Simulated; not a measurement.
# La2BN: one candidate of a structure search, part 3 of 4

The task: take a trial cell of La2BN to zero force and stress.

DFT PBE, scalar-relativistic, plane waves, PAW. The steps go on from the part before.

## 5. Full relaxation

The end of the coarse run is made exact in the group found at a tolerance of 0.06 Å and reduced to its primitive cell.

The input, input.yaml:

```yaml
crystal:
  lattice:
    - [5.8196997688, 0.0, 0.0]
    - [-2.9098498844, 5.0400078422, 0.0]
    - [0.0, 0.0, 2.8213171058]
  atoms:
    - { symbol: La, position: [0.3333333333, 0.6666666667, 0.5] }
    - { symbol: La, position: [0.6666666667, 0.3333333333, 0.5] }
    - { symbol: B, position: [0.0, 0.0, 0.5] }
    - { symbol: "N", position: [0.0, 0.0, 0.0] }
basis:
  ecutwfc: 420
kpoints:
  mp_grid: { grid: [12, 12, 16] }
hamiltonian:
  xc: pbe
scf:
  occupations: { method: gaussian, width: 0.1 }
output:
  forces: true
  stress: true
  eigenvalues: true
relax:
  adjacent_minimum: "off"
  f_tol: 0.01
  max_steps: 80
  cell: { stress_tol: 0.05 }
```

On the command line:

```bash
$ dft run input.yaml --threads 1 --pin off --max-ram 2048MiB --backend cpu --events-out ev --progress --plain --runs-dir out
```

Output:

```text
Warning: RAYON_NUM_THREADS=1 ignored (pool sized by the plan → 1); use --threads N
Engine: dft, x86_64-unknown-linux-gnu
Pseudopotentials: kind: paw
Pseudopotential: La, paw, valence charge 11, recommended cutoff 420 eV (normal), La.paw
Pseudopotential: B, paw, valence charge 3, recommended cutoff 420 eV (normal), B.paw
Pseudopotential: N, paw, valence charge 5, recommended cutoff 420 eV (normal), N.paw
Functional definition: PBE
  parameter kappa = 0.804
  parameter beta = 0.06672455060314922
  exchange = pbe_x(kappa = kappa, mu = beta*pi^2/3)
  correlation = pbe_c(beta = beta)
Crystal: 4 atoms, lattice volume = 82.753 Å³
Basis set: ecut = 420 eV, 1629 PW (Γ), exchange–correlation on 80×80×40 points (8 copies of the dense FFT grid, shifted against one another)
Bands: 19, of which v1, the nominal top of the filled ones, is band 15 counted from 1 (14 counted from 0)
Symmetry: 24 space group operations
Space group: P6/mmm (ITA 191), of the structure as read, at distance tolerance 4.4e-5 Å
k-points: 171 of 2304
Non-local potential: La, projectors of the file, l = 0: 3, l = 1: 2, l = 2: 2, l = 3: 3
Non-local potential: B, projectors of the file, l = 0: 2, l = 1: 2, l = 2: 1
Non-local potential: N, projectors of the file, l = 0: 2, l = 1: 2, l = 2: 1
PAW form: soft (Blöchl's): semilocal exchange-correlation on the pseudo side does not see the compensation charge
PAW one-centre angular grid: La, 590 points (default); XC on 64 Gauss nodes
PAW one-centre angular grid: B, 110 points (default); XC on 64 Gauss nodes
PAW one-centre angular grid: N, 110 points (default); XC on 64 Gauss nodes
Initial density: superposition of atomic densities (neutral atoms: chi_scale 0, normalization atom), corrected by the library's trained network
Initial wavefunctions: pseudopotential atomic-orbital guess
Functional: x = pbe(κ = 0.804, μ = 0.2195149727645171), c = pbe(β = 0.06672455060314922)
SCF iter   1: F=—  HF=-13038.038801 eV  |F-HF|=—  |Δ(HF+E_count)|=         —  Δρ=1.48e-2  dr2=2.55e-1  ethr=1.77e-3  ⟨swp⟩=5.2  Hψ=17031  notcnv=0
preconditioner: auto → Kerker (q_TF=auto, 2.304 Å⁻¹)  [metal: Δε(μ)=0.007 eV  Ē_g=11.506 eV  σ=0.100 eV  W_gap=0.04  n_scr=14 (ndim 8)  ℏωp=20.8 eV  f_vac=0.000  D(μ)=5.40/eV (n_scr^D=68)]
SCF iter   2: F=—  HF=-13037.997856 eV  |F-HF|=—  |Δ(HF+E_count)|=   4.09e-2  Δρ=6.94e-3  dr2=6.00e-2  ethr=8.50e-4  ⟨swp⟩=2.1  Hψ=6919  notcnv=0  defer=9
SCF iter   3: F=—  HF=-13037.993336 eV  |F-HF|=—  |Δ(HF+E_count)|=   4.52e-3  Δρ=3.29e-3  dr2=9.43e-3  ethr=2.00e-4  ⟨swp⟩=2.1  Hψ=4270  notcnv=0  defer=9
SCF iter   4: F=—  HF=-13037.993224 eV  |F-HF|=—  |Δ(HF+E_count)|=   1.12e-4  Δρ=1.13e-3  dr2=1.16e-3  ethr=3.14e-5  ⟨swp⟩=2.1  Hψ=5090  notcnv=0  defer=9
SCF iter   5: F=—  HF=-13037.993552 eV  |F-HF|=—  |Δ(HF+E_count)|=   3.28e-4  Δρ=2.38e-4  dr2=4.99e-5  ethr=3.87e-6  ⟨swp⟩=2.4  Hψ=5384  notcnv=0  defer=9
SCF iter   6: F=—  HF=-13037.993578 eV  |F-HF|=—  |Δ(HF+E_count)|=   2.67e-5  Δρ=6.60e-5  dr2=3.47e-6  ethr=1.66e-7  ⟨swp⟩=2.3  Hψ=4401  notcnv=0  defer=9
SCF iter   7: F=—  HF=-13037.993581 eV  |F-HF|=—  |Δ(HF+E_count)|=   2.38e-6  Δρ=1.47e-5  dr2=1.83e-7  ethr=1.16e-8  ⟨swp⟩=2.4  Hψ=5129  notcnv=0  defer=9
SCF iter   8: F=-13037.993581 eV  HF=-13037.993581 eV  |F-HF|=2.07e-10  |Δ(HF+E_count)|=   1.17e-7  Δρ=2.59e-6  dr2=5.67e-9  ethr=3.33e-10  ⟨swp⟩=7.7  Hψ=16578  notcnv=0
SCF 1 converged in 8 iterations: F = -13037.993581 eV  dr2 = 5.67e-9
relax step   1: F+E_penalty+E_count = -13037.99358075 eV  Δ(F+E_penalty+E_count) = +0.000e0 eV  max|allowed force component| = 1.691e-17 eV/Å  Δτ_max = 0.0000 Å  P = -1.002 GPa  Ω = 82.753 Å³  (8 SCF iters, dr2 threshold 1.00e-7 eV, accepted)
Crystal: 4 atoms, lattice volume = 79.538 Å³
Basis set: ecut = 420 eV, 1581 PW (Γ), exchange–correlation on 80×80×40 points (8 copies of the dense FFT grid, shifted against one another)
Initial density: handed on by an earlier stage of this run
Initial wavefunctions: those handed on with the density
iter 1 solved again at ethr=8.43e-5 eV; its pass at ethr=3.10e-3 eV (dr2=2.53e-2 eV) is discarded
SCF iter   1: F=—  HF=-13038.021586 eV  |F-HF|=—  |Δ(HF+E_count)|=         —  Δρ=4.37e-3  dr2=2.54e-2  ethr=8.43e-5  ⟨swp⟩=1.0  Hψ=26310  notcnv=0
preconditioner: auto → Kerker (q_TF=auto, 2.319 Å⁻¹)  [metal: Δε(μ)=0.002 eV  Ē_g=11.518 eV  σ=0.100 eV  W_gap=0.01  n_scr=14 (ndim 8)  ℏωp=21.2 eV  f_vac=0.000  D(μ)=5.39/eV (n_scr^D=68)]
SCF iter   2: F=—  HF=-13038.017098 eV  |F-HF|=—  |Δ(HF+E_count)|=   4.49e-3  Δρ=1.93e-3  dr2=3.26e-3  ethr=8.43e-5  ⟨swp⟩=2.0  Hψ=4395  notcnv=0
SCF iter   3: F=—  HF=-13038.016540 eV  |F-HF|=—  |Δ(HF+E_count)|=   5.57e-4  Δρ=9.58e-4  dr2=1.24e-3  ethr=1.09e-5  ⟨swp⟩=1.4  Hψ=4006  notcnv=0
SCF iter   4: F=—  HF=-13038.016314 eV  |F-HF|=—  |Δ(HF+E_count)|=   2.27e-4  Δρ=2.32e-4  dr2=4.79e-5  ethr=4.14e-6  ⟨swp⟩=2.3  Hψ=4515  notcnv=0
SCF iter   5: F=—  HF=-13038.016318 eV  |F-HF|=—  |Δ(HF+E_count)|=   4.30e-6  Δρ=5.65e-5  dr2=2.34e-6  ethr=1.60e-7  ⟨swp⟩=2.3  Hψ=5557  notcnv=0
SCF iter   6: F=-13038.016319 eV  HF=-13038.016319 eV  |F-HF|=1.63e-7  |Δ(HF+E_count)|=   9.59e-7  Δρ=1.90e-5  dr2=2.99e-7  ethr=1.33e-9  ⟨swp⟩=8.6  Hψ=19966  notcnv=0
SCF 2 converged in 6 iterations: F = -13038.016319 eV  dr2 = 2.99e-7
relax step   2: F+E_penalty+E_count = -13038.01631882 eV  Δ(F+E_penalty+E_count) = -2.274e-2 eV  max|allowed force component| = 4.279e-17 eV/Å  Δτ_max = 0.0000 Å  P = -0.033 GPa  Ω = 79.538 Å³  energy of the carried Pulay correction = +3.001e-3 eV  (6 SCF iters, dr2 threshold 4.00e-7 eV, accepted)
Crystal: 4 atoms, lattice volume = 72.125 Å³
Basis set: ecut = 420 eV, 1395 PW (Γ), exchange–correlation on 80×80×40 points (8 copies of the dense FFT grid, shifted against one another)
iter 1 solved again at ethr=5.03e-4 eV; its pass at ethr=3.10e-3 eV (dr2=1.51e-1 eV) is discarded
SCF iter   1: F=—  HF=-13038.078491 eV  |F-HF|=—  |Δ(HF+E_count)|=         —  Δρ=1.21e-2  dr2=1.51e-1  ethr=5.03e-4  ⟨swp⟩=1.0  Hψ=29658  notcnv=0
preconditioner: auto → Kerker (q_TF=auto, 2.357 Å⁻¹)  [metal: Δε(μ)=0.001 eV  Ē_g=11.637 eV  σ=0.100 eV  W_gap=0.01  n_scr=14 (ndim 8)  ℏωp=22.3 eV  f_vac=0.000  D(μ)=4.36/eV (n_scr^D=44)]
SCF iter   2: F=—  HF=-13038.048386 eV  |F-HF|=—  |Δ(HF+E_count)|=   3.01e-2  Δρ=5.21e-3  dr2=1.99e-2  ethr=5.03e-4  ⟨swp⟩=2.1  Hψ=4972  notcnv=0
SCF iter   3: F=—  HF=-13038.044832 eV  |F-HF|=—  |Δ(HF+E_count)|=   3.55e-3  Δρ=2.57e-3  dr2=6.66e-3  ethr=6.62e-5  ⟨swp⟩=1.6  Hψ=3697  notcnv=0
SCF iter   4: F=—  HF=-13038.043643 eV  |F-HF|=—  |Δ(HF+E_count)|=   1.19e-3  Δρ=5.92e-4  dr2=3.42e-4  ethr=2.22e-5  ⟨swp⟩=2.5  Hψ=5096  notcnv=0
SCF iter   5: F=—  HF=-13038.043668 eV  |F-HF|=—  |Δ(HF+E_count)|=   2.51e-5  Δρ=1.45e-4  dr2=1.41e-5  ethr=1.14e-6  ⟨swp⟩=2.8  Hψ=5461  notcnv=0
SCF iter   6: F=—  HF=-13038.043674 eV  |F-HF|=—  |Δ(HF+E_count)|=   5.71e-6  Δρ=3.00e-5  dr2=9.15e-7  ethr=4.70e-8  ⟨swp⟩=2.4  Hψ=5447  notcnv=0
SCF iter   7: F=-13038.043674 eV  HF=-13038.043674 eV  |F-HF|=3.05e-8  |Δ(HF+E_count)|=   1.99e-8  Δρ=8.27e-6  dr2=6.86e-8  ethr=1.33e-9  ⟨swp⟩=8.9  Hψ=20743  notcnv=0
SCF 3 converged in 7 iterations: F = -13038.043674 eV  dr2 = 6.86e-8
relax step   3: F+E_penalty+E_count = -13038.04367363 eV  Δ(F+E_penalty+E_count) = -2.735e-2 eV  max|allowed force component| = 3.469e-17 eV/Å  Δτ_max = 0.0000 Å  P = +3.223 GPa  Ω = 72.125 Å³  energy of the carried Pulay correction = +1.051e-2 eV  (7 SCF iters, dr2 threshold 4.00e-7 eV, accepted)
[... from here on, the SCF cycles and remarks between the steps are left out ...]
relax step   4: F+E_penalty+E_count = -13038.07799172 eV  Δ(F+E_penalty+E_count) = -3.432e-2 eV  max|allowed force component| = 1.064e-16 eV/Å  Δτ_max = 0.0000 Å  P = +1.949 GPa  Ω = 72.057 Å³  energy of the carried Pulay correction = +1.085e-2 eV  (6 SCF iters, dr2 threshold 4.00e-7 eV, accepted)
relax step   5: F+E_penalty+E_count = -13038.08749448 eV  Δ(F+E_penalty+E_count) = -9.503e-3 eV  max|allowed force component| = 2.961e-16 eV/Å  Δτ_max = 0.0000 Å  P = +3.018 GPa  Ω = 67.466 Å³  energy of the carried Pulay correction = +1.673e-2 eV  (7 SCF iters, dr2 threshold 4.00e-7 eV, accepted)
relax step   6: F+E_penalty+E_count = -13038.11390924 eV  Δ(F+E_penalty+E_count) = -2.641e-2 eV  max|allowed force component| = 3.099e-16 eV/Å  Δτ_max = 0.0000 Å  P = -1.285 GPa  Ω = 73.102 Å³  energy of the carried Pulay correction = +1.048e-2 eV  (7 SCF iters, dr2 threshold 4.00e-7 eV, accepted)
relax step   7: F+E_penalty+E_count = -13038.12890689 eV  Δ(F+E_penalty+E_count) = -1.500e-2 eV  max|allowed force component| = 1.619e-16 eV/Å  Δτ_max = 0.0000 Å  P = +0.118 GPa  Ω = 70.706 Å³  energy of the carried Pulay correction = +1.311e-2 eV  (6 SCF iters, dr2 threshold 4.00e-7 eV, accepted)
relax step   8: F+E_penalty+E_count = -13038.12885120 eV  Δ(F+E_penalty+E_count) = +5.569e-5 eV  max|allowed force component| = 1.480e-16 eV/Å  Δτ_max = 0.0000 Å  P = +0.014 GPa  Ω = 70.951 Å³  energy of the carried Pulay correction = +1.282e-2 eV  (6 SCF iters, dr2 threshold 1.29e-7 eV, accepted)
relax step   9: F+E_penalty+E_count = -13038.12887973 eV  Δ(F+E_penalty+E_count) = -2.853e-5 eV  max|allowed force component| = 3.238e-17 eV/Å  Δτ_max = 0.0000 Å  P = +0.003 GPa  Ω = 70.938 Å³  energy of the carried Pulay correction = +1.284e-2 eV  (6 SCF iters, dr2 threshold 1.24e-8 eV, accepted)
relax step  10: F+E_penalty+E_count = -13038.12478272 eV  Δ(F+E_penalty+E_count) = +4.097e-3 eV  max|allowed force component| = 5.551e-17 eV/Å  Δτ_max = 0.0000 Å  P = -0.074 GPa  Ω = 70.938 Å³  stress off target by 1.33e-1 GPa  SCF on the basis re-selected at this cell (its energy is not comparable with the rows above)  (6 SCF iters)
relax step  11: F+E_penalty+E_count = -13038.12502183 eV  Δ(F+E_penalty+E_count) = -2.391e-4 eV  max|allowed force component| = 2.729e-16 eV/Å  Δτ_max = 0.0000 Å  P = +0.001 GPa  Ω = 70.803 Å³  energy of the carried Pulay correction = +1.586e-4 eV  (6 SCF iters, dr2 threshold 4.40e-8 eV, accepted)
iter 1 solved again at ethr=1.09e-7 eV; its pass at ethr=3.10e-3 eV (dr2=3.26e-5 eV) is discarded
SCF iter   1: F=—  HF=-13038.124815 eV  |F-HF|=—  |Δ(HF+E_count)|=         —  Δρ=7.73e-6  dr2=9.30e-9  ethr=1.09e-7  ⟨swp⟩=4.6  Hψ=27664  notcnv=0
eigensolver tolerance schedule: the retry pair's looser diagonalisation over-reported the residual by 3503.67 of it (diagonalisation noise at 0.14 of the residual, at the tolerance the schedule requests for it); recorded, not acted on — ethr = c·dr2/N_el stays at c = 1.0e-1
preconditioner: auto → none  [metal: Δε(μ)=0.005 eV  Ē_g=11.583 eV  σ=0.100 eV  W_gap=0.03  n_scr=8 (ndim 8)  ℏωp=22.5 eV  f_vac=0.000  D(μ)=3.46/eV (n_scr^D=32)]
SCF iter   2: F=—  HF=-13038.124869 eV  |F-HF|=—  |Δ(HF+E_count)|=   5.35e-5  Δρ=3.70e-6  dr2=2.26e-9  ethr=3.10e-11  ⟨swp⟩=3.3  Hψ=8293  notcnv=0
SCF iter   3: F=—  HF=-13038.124869 eV  |F-HF|=—  |Δ(HF+E_count)|=   5.51e-9  Δρ=1.65e-6  dr2=3.17e-10  ethr=7.52e-12  ⟨swp⟩=2.0  Hψ=4144  notcnv=0
SCF iter   4: F=—  HF=-13038.124869 eV  |F-HF|=—  |Δ(HF+E_count)|=   1.56e-9  Δρ=2.80e-7  dr2=5.65e-11  ethr=1.06e-12  ⟨swp⟩=2.0  Hψ=5445  notcnv=0
iter 5 did not close the SCF: its close was put off for the readings that it lacked (scf_convergence_deferred on its scf_iter line)
SCF iter   5: F=-13038.124869 eV  HF=-13038.124869 eV  |F-HF|=7.28e-12  |Δ(HF+E_count)|=  1.09e-11  Δρ=6.35e-8  dr2=1.72e-12  ethr=1.00e-12  ⟨swp⟩=1.8  Hψ=3624  notcnv=0
SCF iter   6: F=-13038.124869 eV  HF=-13038.124869 eV  |F-HF|=3.64e-12  |Δ(HF+E_count)|=  3.64e-12  Δρ=2.39e-8  dr2=1.93e-13  ethr=1.00e-12  ⟨swp⟩=3.8  Hψ=11808  notcnv=0
SCF 12 converged in 6 iterations: F = -13038.124869 eV  dr2 = 1.93e-13
relax step  12: F+E_penalty+E_count = -13038.12486852 eV  Δ(F+E_penalty+E_count) = +1.533e-4 eV  max|allowed force component| = 2.591e-16 eV/Å  Δτ_max = 0.0000 Å  P = -0.002 GPa  Ω = 70.803 Å³  stress off target by 5.56e-3 GPa  SCF on the basis re-selected at this cell (its energy is not comparable with the rows above)  (6 SCF iters)
basis re-selected at this cell: Δ(F+E_penalty+E_count) = +1.533e-4 eV, ΔP = -0.002 GPa vs the last step (what re-selecting the basis moved, of the pressure what is left beyond the Pulay correction that the steps carried, after the strain that the cell walked since its last selection, with what the two solves' SCF thresholds leave and, on support functions, any second-order correction that the steps lacked; it is no measure of the basis error at this ecutwfc). This SCF's stress stands 5.56e-3 GPa from its target on what of the cell is left free (relax.cell.stress_tol is 5.00e-2 GPa) and its largest allowed force component is 2.59e-16 eV/Å (relax.f_tol is 1.00e-2 eV/Å): within both
SCF converged after 6 iterations
Free energy (F): -13038.124869 eV
Harris-Foulkes:  -13038.124869 eV  (|F-HF|=3.64e-12)
Internal energy: -13038.107559 eV  (E = F + TS)
E sigma→0 (E₀):  -13038.116214 eV
Entropy (-TS):   -0.017310 eV (-4.327 meV/atom)
Fermi energy:    14.162375 eV
--- Per-component energies (eV) ---
  E_band       = 17.350315
  E_kinetic    = 575.188075
  E_local      = -693.223715  (includes V_loc(G=0)·N_el)
  E_nonlocal   = 249.256676
  E_hartree    = 224.215924
  E_xc         = -373.712072
  E_vxc        = -413.974634  (∫ρ·V_xc dr)
  E_paw        = -11039.571062  (= ΣΔE_a)
  E_vpaw       = -148.328023  (= ΣTr[D̂ρ^β])
  E_aug_tail   = 0.000089  (compensation charges beyond the density's cutoff)
  E_ewald      = -1980.261473
  E_smearing   = -0.017310  (= −TS)
  E_closure    = -0.000000  (closes the sum)
  Σ components = -13038.124869   (vs F -13038.124869, Δ=0.00e0)
--- Forces (eV/Å), atoms counted from 1 ---
  atom   1  La     0.00000000    -0.00000000     0.00000000
  atom   2  La     0.00000000     0.00000000    -0.00000000
  atom   3  B     -0.00000000     0.00000000     0.00000000
  atom   4  N     -0.00000000    -0.00000000     0.00000000
  max |Σ_I F_I| component: 1.11e-16 eV/Å
--- Stress (GPa, compression-positive) ---
       -0.005167       0.000000      -0.000000
        0.000000      -0.005167      -0.000000
       -0.000000      -0.000000       0.005563
  P = ⅓ Tr σ = -0.0016 GPa (-0.016 kbar)
--- Band table (eV; the first three rows and the last of 171) ---
  k-point 0: bands = ["-19.1238", "-18.2394", "-3.7756", "-3.7756", "-3.0998", "-1.5887", "-1.5887", "-0.5646", "0.0696", "5.7978", "8.2095", "8.2095", "12.2042", "12.9893", "14.7139", "15.5346", "15.6073", "15.6073", "15.7440"]
  k-point 1: bands = ["-19.1000", "-18.2163", "-3.7525", "-3.7525", "-3.0843", "-1.5674", "-1.5674", "-0.7665", "-0.1162", "5.6939", "8.2561", "8.2561", "12.4067", "13.2225", "14.9726", "15.4876", "15.4876", "15.5582", "15.7511"]
  k-point 2: bands = ["-19.0312", "-18.1494", "-3.6859", "-3.6859", "-3.0439", "-1.5062", "-1.5062", "-1.2978", "-0.6166", "5.4120", "8.3938", "8.3938", "12.8452", "13.9745", "15.0336", "15.0336", "15.5933", "15.6266", "15.7714"]
  k-point 170: bands = ["-18.0186", "-18.0186", "-4.1976", "-4.1976", "-3.4892", "-2.5247", "-2.0369", "-2.0369", "-0.4605", "3.7645", "10.0366", "10.0366", "11.3678", "13.3896", "13.3896", "14.2979", "14.2979", "14.3864", "15.3088"]
--- Relaxed structure (10 steps of the walk, 10 accepted, 2 SCFs on fresh bases) ---
  F+E_penalty+E_count = -13038.12486852 eV   max|allowed force component| = 2.591e-16 eV/Å   (the final SCF, on the basis selected at the relaxed cell)
  cell:  # Å, volume = 70.8026 Å³
    - [5.245274176113519, 6.765034005356993e-34, 0.0]
    - [-2.6226370880567593, 4.542540686328798, 0.0]
    - [0.0, 0.0, 2.9715420919536095]
  atoms:
    - { symbol: La, position: [0.33333333333333337, 0.6666666666666669, 0.5] }
    - { symbol: La, position: [0.6666666666666667, 0.33333333333333337, 0.5] }
    - { symbol: B, position: [3.7763944995560352e-34, -1.8787977829395734e-34, 0.5] }
    - { symbol: N, position: [7.54436048313022e-34, 1.0731438183909096e-33, 0.0] }
```

Run time: 4.1 min. Hardware: 1 thread of Intel Xeon Platinum 8375C at 2.90GHz (Ice Lake), shared host; peak memory 0.58 GiB.

Step by step:

| step | energy from step 1 (eV/cell) | largest force component (eV/Å) | pressure (GPa) | volume (Å³) |
| --- | --- | --- | --- | --- |
| 1 | 0.0000 | 0.0000 | -1.00 | 82.75 |
| 2 | -0.0227 | 0.0000 | -0.03 | 79.54 |
| 3 | -0.0501 | 0.0000 | 3.22 | 72.12 |
| 4 | -0.0844 | 0.0000 | 1.95 | 72.06 |
| 5 | -0.0939 | 0.0000 | 3.02 | 67.47 |
| 6 | -0.1203 | 0.0000 | -1.28 | 73.10 |
| 7 | -0.1353 | 0.0000 | 0.12 | 70.71 |
| 8 | -0.1353 | 0.0000 | 0.01 | 70.95 |
| 9 | -0.1353 | 0.0000 | 0.00 | 70.94 |
| 10 | -0.1312 | 0.0000 | -0.07 | 70.94 |
| 11 | -0.1314 | 0.0000 | 0.00 | 70.80 |
| 12 | -0.1313 | 0.0000 | 0.00 | 70.80 |

Step 1 is the start. Steps 10, 12 each repeat the geometry before them on a plane-wave basis chosen anew, so the energy can jump there without any move.

|  | before | after | change |
| --- | --- | --- | --- |
| a (Å) | 5.820 | 5.245 | -9.9 % |
| b (Å) | 5.820 | 5.245 | -9.9 % |
| c (Å) | 2.821 | 2.972 | +5.3 % |
| volume (Å³/atom) | 20.69 | 17.70 | -14.4 % |
| shortest distance (Å) | 1.411 | 1.486 | +5.3 % |
| space group (0.01 Å) | P6/mmm | P6/mmm | same |

The run keeps the 24 symmetry operations of the start, so it could not have lowered the symmetry.

## 6. Relaxation repeated from the relaxed cell

Changes to input.yaml since step 5:

```diff
@@ -2,5 +2,5 @@
   lattice:
-    - [5.8196997688, 0.0, 0.0]
-    - [-2.9098498844, 5.0400078422, 0.0]
-    - [0.0, 0.0, 2.8213171058]
+    - [5.2452741761, 0.0, 0.0]
+    - [-2.6226370881, 4.5425406863, 0.0]
+    - [0.0, 0.0, 2.971542092]
   atoms:
@@ -22,2 +22,6 @@
   eigenvalues: true
+  write_density: true
+  write_potential: true
+  elf: true
+  volumetric_format: npy
 relax:
```

On the command line:

```bash
$ dft run input.yaml --threads 1 --pin off --max-ram 2048MiB --backend cpu --events-out ev --progress --plain --runs-dir out
```

Output, cut to the lines that bear on the results:

```text
Warning: RAYON_NUM_THREADS=1 ignored (pool sized by the plan → 1); use --threads N
[...]
[... 5 set-up lines as earlier in the session ...]
[...]
Crystal: 4 atoms, lattice volume = 70.803 Å³
[...]
  cell:  # Å, volume = 70.8026 Å³
    - [5.245274176090132, 2.8867641986423865e-11, 0.0]
    - [-2.622637088070066, 4.542540686294111, 0.0]
    - [0.0, 0.0, 2.971542092]
  atoms:
    - { symbol: La, position: [0.33333333333333326, 0.6666666666666666, 0.49999999999999994] }
    - { symbol: La, position: [0.6666666666666667, 0.3333333333333333, 0.49999999999999994] }
    - { symbol: B, position: [0.0, 0.0, 0.49999999999999994] }
    - { symbol: N, position: [0.0, 0.0, 0.0] }
```

Run time: 36 s. Hardware: 1 thread of Intel Xeon Platinum 8375C at 2.90GHz (Ice Lake), shared host; peak memory 0.56 GiB.

The steps of the relaxation:

```
step  E - E(step 1) (eV/cell)  largest force component (eV/Å)  pressure (GPa)  volume (Å³)
   1                   0.0000                          0.0000            0.00        70.80
   2                   0.0000                          0.0000            0.00        70.80
```

Step 1 is the start. Step 2 repeats the geometry before it on a plane-wave basis chosen anew for that cell, so its energy need not be comparable with the rows above.

|  | before | after | change |
| --- | --- | --- | --- |
| a (Å) | 5.245 | 5.245 | 0.0 % |
| b (Å) | 5.245 | 5.245 | 0.0 % |
| c (Å) | 2.972 | 2.972 | 0.0 % |
| volume (Å³/atom) | 17.70 | 17.70 | 0.0 % |
| shortest distance (Å) | 1.486 | 1.486 | 0.0 % |
| space group (0.01 Å) | P6/mmm | P6/mmm | same |

The run keeps the 24 symmetry operations of the start, so it could not have lowered the symmetry.

Density in a lattice plane of the grid's cell (edges 5.25 and 5.25 Å, at 0.500 of the third edge), which holds La and B.

Ten even steps from ' ' (0.14 e/Å³) to '@' (1.65 e/Å³):
```
::::::..            ........            ..::::::
::::..          ..::------::..          ..::::::
....        ..--++**####++--::          ....::..
          ::==##@@@@@@@@##++::            ....  
        ::++%%@@@@@@@@@@%%++::                  
      ::++%%@@@@%%%%@@@@##==..                  
    ..--##@@@@%%%%%%@@@@++::                    
    ::++%%@@@@%%@@@@@@**--..      ..........    
  ..::++%%@@@@@@@@%%**--..    ..::--====--::..  
  ..::==**##%%##**==::..  ..::==**##%%##**==::..
    ..::--====--::..    ..--**%%@@@@@@@@%%++::..
      ..........      ..--**@@@@@@%%@@@@%%++::  
                      ::++@@@@%%%%%%@@@@##--..  
                    ..==##@@@@%%%%@@@@%%++::    
                    ::++%%@@@@@@@@@@%%++::      
    ....            ::++##@@@@@@@@##==::        
....::....          ::--++####**++--..        ..
::::::::..          ..::------::..          ..::
::::::::..            ........            ..::::
  ..::::..                              ..::::..
```
Columns run along the first of these edges and rows up along the second, over one cell in 24 and 20 even steps from the bottom left corner. Atoms in the plane (fractional): La at (0.33, 0.67), La at (0.67, 0.33), B at (0.00, 0.00).

ELF in the same plane.

Values, 12 rows by 12 columns:
```
0.22 0.56 0.45 0.22 0.33 0.50 0.50 0.32 0.20 0.45 0.57 0.23
0.59 0.45 0.25 0.56 0.80 0.80 0.80 0.55 0.22 0.45 0.60 0.57
0.37 0.22 0.56 0.80 0.43 0.46 0.81 0.55 0.20 0.36 0.45 0.45
0.15 0.33 0.80 0.43 0.01 0.43 0.80 0.33 0.15 0.20 0.22 0.20
0.12 0.50 0.80 0.46 0.43 0.79 0.51 0.14 0.33 0.55 0.55 0.32
0.12 0.50 0.80 0.81 0.80 0.51 0.16 0.51 0.80 0.81 0.80 0.50
0.12 0.32 0.55 0.55 0.33 0.14 0.51 0.79 0.43 0.46 0.80 0.50
0.15 0.20 0.22 0.20 0.15 0.33 0.80 0.43 0.01 0.43 0.80 0.33
0.37 0.45 0.45 0.36 0.20 0.55 0.81 0.46 0.43 0.80 0.56 0.22
0.59 0.57 0.60 0.45 0.22 0.55 0.80 0.80 0.80 0.56 0.25 0.45
0.22 0.23 0.57 0.45 0.20 0.32 0.50 0.50 0.33 0.22 0.45 0.56
0.00 0.22 0.59 0.37 0.15 0.12 0.12 0.12 0.15 0.37 0.59 0.22
```
Columns run along the first of these edges and rows up along the second, over one cell in 12 and 12 even steps from the bottom left corner. Atoms in the plane (fractional): La at (0.33, 0.67), La at (0.67, 0.33), B at (0.00, 0.00).

Both are smooth fields of the valence electrons: close to the nuclei they are not physical.

Outside the cores ELF peaks at 0.85 on the N–B line, 0.6 Å from N; 0.80 in the shell around N, 0.7 Å from N; 0.60 in the shell around B, 0.9 Å from B.

(Continued in part 4 of 4.)
